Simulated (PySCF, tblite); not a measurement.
# C6H11BBrN: geometry, infrared bands and NMR shifts

Aim: predict the infrared bands and NMR shifts of C6H11BBrN (`C=CC[B@@-](C)(Br)[N+]#CC`).

Programs: tblite 0.8.0 and PySCF 2.14.0, with density-fitted response routines of our own. Each step states its level of theory. These are calculated values for one molecule in the gas phase, unless marked as measured. Atoms are numbered from 0 throughout.

## (1) The molecule as given

20 atoms, charge 0, multiplicity 1; geometry from: force field or distance geometry start.

Bonds of the start (Å): C0–C1 1.34, C1–C2 1.50, C2–B3 1.61, B3–C4 1.62, B3–Br5 2.01, B3–N6 1.49, N6–C7 1.17, C7–C8 1.46, C0–H9 1.08, C0–H10 1.09, C1–H11 1.09, C2–H12 1.11, C2–H13 1.12, C4–H14 1.10, C4–H15 1.11, C4–H16 1.11, C8–H17 1.11, C8–H18 1.11, C8–H19 1.11.

## (2) Relaxing the molecule with GFN2-xTB

Job settings and geometry (Å):

```
{"job": {"kind": "relax", "xc": "GFN2-xTB", "basis": "xTB"}, "charge": 0, "multiplicity": 1}
C     -1.675900     0.819300     1.360800
C     -2.019700    -0.107500     0.455100
C     -1.518300    -0.062900    -0.955700
B     -0.025100    -0.629800    -1.143400
C      0.078000    -2.160500    -0.615000
Br     0.456900    -0.581000    -3.092300
N      0.945100     0.210600    -0.386700
C      1.704500     0.867700     0.205600
C      2.653400     1.689000     0.942600
H     -1.048100     1.654700     1.096500
H     -2.067600     0.757000     2.374400
H     -2.683700    -0.920600     0.763900
H     -2.215400    -0.669500    -1.576500
H     -1.571700     0.983900    -1.340800
H     -0.081400    -2.198800     0.477500
H     -0.690300    -2.782100    -1.114800
H      1.086100    -2.563200    -0.852100
H      2.102600     2.279500     1.704900
H      3.164900     2.381300     0.245500
H      3.400500     1.043500     1.447600
```

Launch:

```bash
$ OMP_NUM_THREADS=1 python probes_run.py task.json out
```

The driver reads the jobs from task.json and runs them one after another.

Log:

```text
step      E/eV     max force
  0    -725.53875    1.504
  1    -725.59329    3.101
  2    -725.63457    1.939
  3    -725.66539    0.959
  4    -725.68039    0.303
  5    -725.69301    0.368
  6    -725.71021    0.474
  7    -725.72019    0.279
  8    -725.72926    0.223
  9    -725.73549    0.192
 10    -725.73964    0.170
 11    -725.74271    0.111
 12    -725.74625    0.152
 13    -725.75035    0.185
 14    -725.75446    0.181
 15    -725.75752    0.119
 16    -725.75958    0.126
 17    -725.76132    0.126
 18    -725.76273    0.095
 19    -725.76362    0.061
 20    -725.76427    0.062
 21    -725.76502    0.088
 22    -725.76603    0.108
 23    -725.76721    0.089
 24    -725.76830    0.090
 25    -725.76927    0.088
 26    -725.77030    0.107
 27    -725.77137    0.095
 28    -725.77227    0.071
 29    -725.77297    0.070
 30    -725.77363    0.082
 31    -725.77435    0.081
 32    -725.77506    0.065
 33    -725.77563    0.052
 34    -725.77613    0.059
 35    -725.77674    0.081
 36    -725.77749    0.082
 37    -725.77821    0.057
 38    -725.77886    0.056
 39    -725.77962    0.064
 40    -725.78072    0.104
 41    -725.78223    0.137
 42    -725.78374    0.124
 43    -725.78480    0.087
 44    -725.78551    0.073
 45    -725.78618    0.075
 46    -725.78685    0.087
 47    -725.78733    0.070
 48    -725.78756    0.049
 49    -725.78776    0.038
 50    -725.78790    0.030
 51    -725.78811    0.032
 52    -725.78822    0.031
 53    -725.78843    0.029
 54    -725.78863    0.033
 55    -725.78884    0.034
 56    -725.78898    0.023
 57    -725.78908    0.021
 58    -725.78916    0.021
 59    -725.78925    0.025
 60    -725.78935    0.027
 61    -725.78946    0.029
 62    -725.78957    0.037
 63    -725.78970    0.041
 64    -725.78984    0.040
 65    -725.79000    0.031
 66    -725.79016    0.032
 67    -725.79029    0.031
 68    -725.79043    0.039
 69    -725.79059    0.037
 70    -725.79077    0.032
 71    -725.79094    0.033
 72    -725.79109    0.029
 73    -725.79120    0.027
 74    -725.79131    0.024
 75    -725.79141    0.023
 76    -725.79148    0.018
 77    -725.79153    0.018
 78    -725.79157    0.012
 79    -725.79159    0.008
```

The steps of the relaxation: (not every step is listed)

```tsv
step	energy from step 0 (eV)	largest force (eV/Å)
0	0.0000	1.5037
1	-0.0545	3.1009
2	-0.0958	1.9385
3	-0.1266	0.9593
4	-0.1416	0.3032
5	-0.1543	0.3679
6	-0.1715	0.4738
7	-0.1814	0.2790
8	-0.1905	0.2234
14	-0.2157	0.1806
20	-0.2255	0.0617
26	-0.2315	0.1072
32	-0.2363	0.0653
38	-0.2401	0.0562
44	-0.2468	0.0732
50	-0.2491	0.0302
56	-0.2502	0.0232
62	-0.2508	0.0367
68	-0.2517	0.0387
74	-0.2526	0.0238
75	-0.2527	0.0226
76	-0.2527	0.0181
77	-0.2528	0.0177
78	-0.2528	0.0124
79	-0.2528	0.0083
```

Close pairs (by a distance rule), those that changed most:

```tsv
bond	before (Å)	after (Å)	change (Å)
C2–B3	1.608	1.645	+0.037
C7–C8	1.455	1.422	-0.034
B3–Br5	2.008	2.036	+0.028
C2–H13	1.117	1.093	-0.023
C4–H16	1.111	1.090	-0.021
C2–H12	1.113	1.092	-0.021
C8–H17	1.110	1.091	-0.020
C4–H15	1.107	1.088	-0.019
```

The end geometry stands in the next job.

## (3) Infrared spectrum with GFN2-xTB

Job settings and geometry (Å):

```
{"job": {"kind": "ir", "xc": "GFN2-xTB", "basis": "xTB"}, "charge": 0, "multiplicity": 1}
C     -1.837855     0.972898     1.382456
C     -1.904918    -0.040839     0.535917
C     -1.464971     0.008059    -0.884178
B     -0.010284    -0.726025    -1.109139
C      0.081689    -2.285365    -0.689436
Br     0.636076    -0.417992    -3.015327
N      0.970289     0.057144    -0.320223
C      1.688830     0.770033     0.224010
C      2.588449     1.656004     0.877326
H     -1.487896     1.946210     1.074725
H     -2.147780     0.884213     2.410083
H     -2.266979    -1.001360     0.879500
H     -2.200912    -0.501865    -1.509632
H     -1.411119     1.047866    -1.217359
H     -0.128995    -2.433665     0.368609
H     -0.636765    -2.879977    -1.250405
H      1.068502    -2.702829    -0.887997
H      2.045511     2.252454     1.611342
H      3.041581     2.317243     0.137070
H      3.372400     1.088471     1.379620
```

Log:

```text
mode    cm-1     km/mol
  1      29.2      3.70
  2      43.8      0.14
  3      53.0      2.75
  4      60.1      5.10
  5      86.6      0.79
  6     146.2      1.10
  7     158.7      0.26
  8     216.5      1.65
  9     229.0      3.59
 10     254.4      1.84
 11     255.2      4.24
 12     297.6      0.31
 13     357.4      5.72
 14     405.8      5.54
 15     421.3      2.00
 16     477.3      0.57
 17     608.6      1.13
 18     653.8      7.47
 19     779.8      2.28
 20     828.1      3.88
 21     876.6     16.81
 22     930.0     47.32
 23     947.8     14.44
 24     973.1     50.54
 25     986.6      9.58
 26     988.9     25.83
 27    1022.6     65.01
 28    1025.5      3.62
 29    1058.6     72.70
 30    1091.2     15.31
 31    1197.4     32.02
 32    1241.4      8.69
 33    1299.6      8.31
 34    1362.0     49.41
 35    1394.6     19.30
 36    1396.2     16.98
 37    1400.1      7.59
 38    1420.5      9.95
 39    1483.2      0.89
 40    1511.8      1.50
 41    1514.6      1.46
 42    1706.8     28.60
 43    2382.6      8.87
 44    2961.5     31.08
 45    2973.9     46.91
 46    3000.3      1.50
 47    3004.5      0.31
 48    3007.4     55.46
 49    3008.4      0.84
 50    3016.0     30.42
 51    3032.9     19.24
 52    3053.3     39.04
 53    3083.3     40.83
 54    3113.8     75.49
```

The strongest bands and the atoms that carry them (share of the mass-weighted mode):

```tsv
cm⁻¹	km/mol	atoms
930	47.3	H14 39 %, C4 18 %, B3 16 %, H15 14 %
973	50.5	C2 18 %, B3 15 %, H16 12 %, H15 11 %
1023	65.0	B3 47 %, C2 12 %, C4 10 %
1059	72.7	N6 22 %, C8 20 %, H12 16 %
1362	49.4	H18 27 %, C8 25 %, H17 25 %, H19 22 %
2974	46.9	H12 76 %, H13 20 %
3007	55.5	H16 69 %, H14 21 %
3114	75.5	H10 78 %, H9 11 %
```

## (4) Nuclear shieldings: PBE0/pcSseg-1

The job, as its differences from that of step 3:

```diff
@@ -1,2 +1,2 @@
-{"job": {"kind": "ir", "xc": "GFN2-xTB", "basis": "xTB"}, "charge": 0, "multiplicity": 1}
+{"job": {"kind": "nmr", "xc": "PBE0", "basis": "pcSseg-1"}, "charge": 0, "multiplicity": 1}
 C     -1.837855     0.972898     1.382456
```

With the program's defaults for keys left out, this is: GIAO PBE0/pcSseg-1 NMR shielding, non-relativistic, gas phase.

Log:

```text
coarse grid: 75904 points
cycle   1  E = -2887.9277447529  dE = -1.263e-01  |g| = 8.812e-01  |ddm| = 4.087e+00
cycle   2  E = -2887.7650091658  dE =  1.627e-01  |g| = 1.085e+00  |ddm| = 1.419e+00
cycle   3  E = -2887.9896592325  dE = -2.247e-01  |g| = 4.759e-01  |ddm| = 1.059e+00
cycle   4  E = -2888.0353374453  dE = -4.568e-02  |g| = 1.205e-01  |ddm| = 3.222e-01
cycle   5  E = -2888.0385424043  dE = -3.205e-03  |g| = 2.114e-02  |ddm| = 9.767e-02
cycle   6  E = -2888.0386345371  dE = -9.213e-05  |g| = 5.668e-03  |ddm| = 2.252e-02
cycle   7  E = -2888.0386414145  dE = -6.877e-06  |g| = 2.005e-03  |ddm| = 6.702e-03
final grid: 161616 points
cycle   8  E = -2888.0386309673  dE =  1.642e-06  |g| = 3.249e-03  |ddm| = 5.849e-03
cycle   9  E = -2888.0386246126  dE =  6.355e-06  |g| = 5.928e-03  |ddm| = 7.835e-03
cycle  10  E = -2888.0386335909  dE = -8.978e-06  |g| = 8.679e-04  |ddm| = 5.033e-03
cycle  11  E = -2888.0386337451  dE = -1.542e-07  |g| = 1.312e-04  |ddm| = 5.162e-04
cycle  12  E = -2888.0386337490  dE = -3.897e-09  |g| = 1.509e-05  |ddm| = 1.128e-04
cycle  13  E = -2888.0386337490  dE = -6.139e-11  |g| = 2.989e-06  |ddm| = 1.748e-05
converged SCF energy = -2888.0386337490

GIAO shielding tensors (ppm)
atom      isotropic    diamagn.    paramagn.     s11        s22        s33       span
  0 C       74.078     256.757    -182.679    -32.149     99.219    155.164    187.312
  1 C       33.949     258.472    -224.523    -91.972     30.859    162.962    254.934
  2 C      143.210     251.352    -108.142    119.890    144.573    165.168     45.279
  3 B      113.706     182.511     -68.805    100.008    118.696    122.414     22.406
  4 C      177.059     250.807     -73.748    168.206    174.085    188.887     20.681
  5 Br    2479.146    3125.705    -646.559   2183.587   2357.961   2895.889    712.301
  6 N       36.050     332.450    -296.400   -120.254   -111.905    340.309    460.563
  7 C       63.701     276.714    -213.013    -22.470    -16.740    230.313    252.783
  8 C      185.343     249.223     -63.879    176.889    177.800    201.340     24.451
  9 H       26.827      34.210      -7.383     23.043     26.248     31.191      8.149
 10 H       26.861      30.978      -4.117     23.895     25.622     31.066      7.171
 11 H       25.278      32.839      -7.561     22.221     24.478     29.136      6.916
 12 H       29.586      31.075      -1.488     25.819     29.442     33.499      7.680
 13 H       29.995      33.338      -3.343     25.676     31.081     33.228      7.552
 14 H       31.768      32.934      -1.165     27.123     29.861     38.319     11.196
 15 H       31.332      30.265       1.068     27.637     28.753     37.607      9.970
 16 H       31.419      30.493       0.926     27.243     29.860     37.153      9.910
 17 H       29.091      28.932       0.158     23.308     27.722     36.242     12.934
 18 H       29.171      26.184       2.987     24.066     27.395     36.051     11.985
 19 H       29.244      26.417       2.827     24.068     26.872     36.793     12.725
```

Wall time 60 s (1 thread of Arm Neoverse V1, shared host); peak memory 0.97 GiB.

Shifts follow as δ = σ(reference) − σ, with reference shieldings (ppm) from runs at the same level and on the same kind of geometry: ¹H TMS 31.72, ¹³C TMS 186.9, ¹⁵N NH3 267.7, ¹¹B BF3·OEt2 100.1, ⁷⁹Br HBr 2622. The references are single molecules in the gas phase, so shifts against H2O, NH3, PH3, H3PO4 or CFCl3 are not on the usual liquid scales and can be off by tens of ppm. Atoms listed in one row are averaged.

```tsv
atoms	environment	σ (ppm)	δ (ppm)	δ scaled to CDCl3
C1	alkene CH	33.9	153.0	147.4
C7	nitrilium-type carbon	63.7	123.2	118.4
C0	terminal =CH2 carbon	74.1	112.8	108.2
C2	allylic sp3 CH2 bonded to B	143.2	43.7	40.8
C4	methyl carbon bonded to B	177.1	9.9	7.7
C8	methyl carbon α to a nitrile	185.3	1.6	-0.4
H11	hydrogen on an alkene CH	25.28	6.44	6.18
H9	hydrogen on a terminal =CH2 carbon	26.83	4.89	4.72
H10	hydrogen on a terminal =CH2 carbon	26.86	4.86	4.68
H17, H18, H19	hydrogen on a methyl carbon α to a nitrile	29.17	2.55	2.51
H12	hydrogen on an allylic sp3 CH2 bonded to B	29.59	2.13	2.11
H13	hydrogen on an allylic sp3 CH2 bonded to B	30.00	1.72	1.73
H14, H15, H16	hydrogen on a methyl carbon bonded to B	31.51	0.21	0.30
B3	boron bonded to 2 C, Br, N	113.7	-13.6	–
Br5	bromine bonded to B	2479	143	–
N6	donor nitrogen of a Lewis adduct	36.1	231.7	–
```

The scaled column applies a straight-line fit of computed shieldings to shifts measured in CDCl3, with any fitted terms for Cl, Br or S neighbours (root-mean-square error 0.16 ppm for H, 1.9 ppm for C).

The run also stored atomic charges by several schemes (e):

```tsv
atoms	Mulliken	IAO	Hirshfeld	ESP fit
C0	-0.19	-0.36	-0.14	-0.64
C1	-0.24	-0.11	-0.04	0.11
C2	-0.32	-0.38	-0.15	-0.41
B3	0.41	0.07	0.08	0.27
C4	-0.45	-0.55	-0.21	-0.49
Br5	-0.41	-0.23	-0.20	-0.32
N6	-0.29	0.02	0.00	-0.17
C7	0.20	0.27	0.20	0.45
C8	-0.17	-0.46	-0.06	-0.56
```

Mayer bond orders: C0–C1 1.96, C1–C2 1.06, C2–B3 0.90, B3–C4 1.02, B3–Br5 0.83, B3–N6 0.64, N6–C7 2.67, C7–C8 1.05.

## (5) What came out

```
                                                              quantity                                         value
                             strongest single infrared mode (GFN2-xTB)                          3114 cm⁻¹, 75 km/mol
                                          zero-point energy (GFN2-xTB)                                 98.4 kcal/mol
                                ¹³C shifts against TMS (PBE0/pcSseg-1)       153.0, 123.2, 112.8, 43.7, 9.9, 1.6 ppm
¹H shifts against TMS (PBE0/pcSseg-1, means over atoms taken as alike)  6.44, 4.89, 4.86, 2.55, 2.13, 1.72, 0.21 ppm
                           ¹¹B shifts against BF3·OEt2 (PBE0/pcSseg-1)                                     -13.6 ppm
                               ⁷⁹Br shifts against HBr (PBE0/pcSseg-1)                                       143 ppm
                                ¹⁵N shifts against NH3 (PBE0/pcSseg-1)                                     231.7 ppm
```

In words: The optimisation took 79 steps and gained 0.253 eV; among the close pairs (by a distance rule), C2–B3 changed most, from 1.608 to 1.645 Å. All 54 modes are real, so the xTB geometry is a minimum. The strongest single mode, at 3114 cm⁻¹, moves mainly H10. GFN2-xTB is a fitted tight-binding method: band positions and strengths are rough. Its intensities can rank the bands wrongly. C1 (alkene CH) lies farthest downfield among carbon, at 153.0 ppm; as expected for a trigonal carbon in a double bond. The most deshielded hydrogen is H11 (hydrogen on an alkene CH), at 6.44 ppm: olefinic region. At PBE0/pcSseg-1: Shielding is most anisotropic at Br5 (span 712 ppm, paramagnetic term -647 ppm). Spin-orbit coupling is left out, which matters for shieldings and couplings at and beside the heavy atoms.
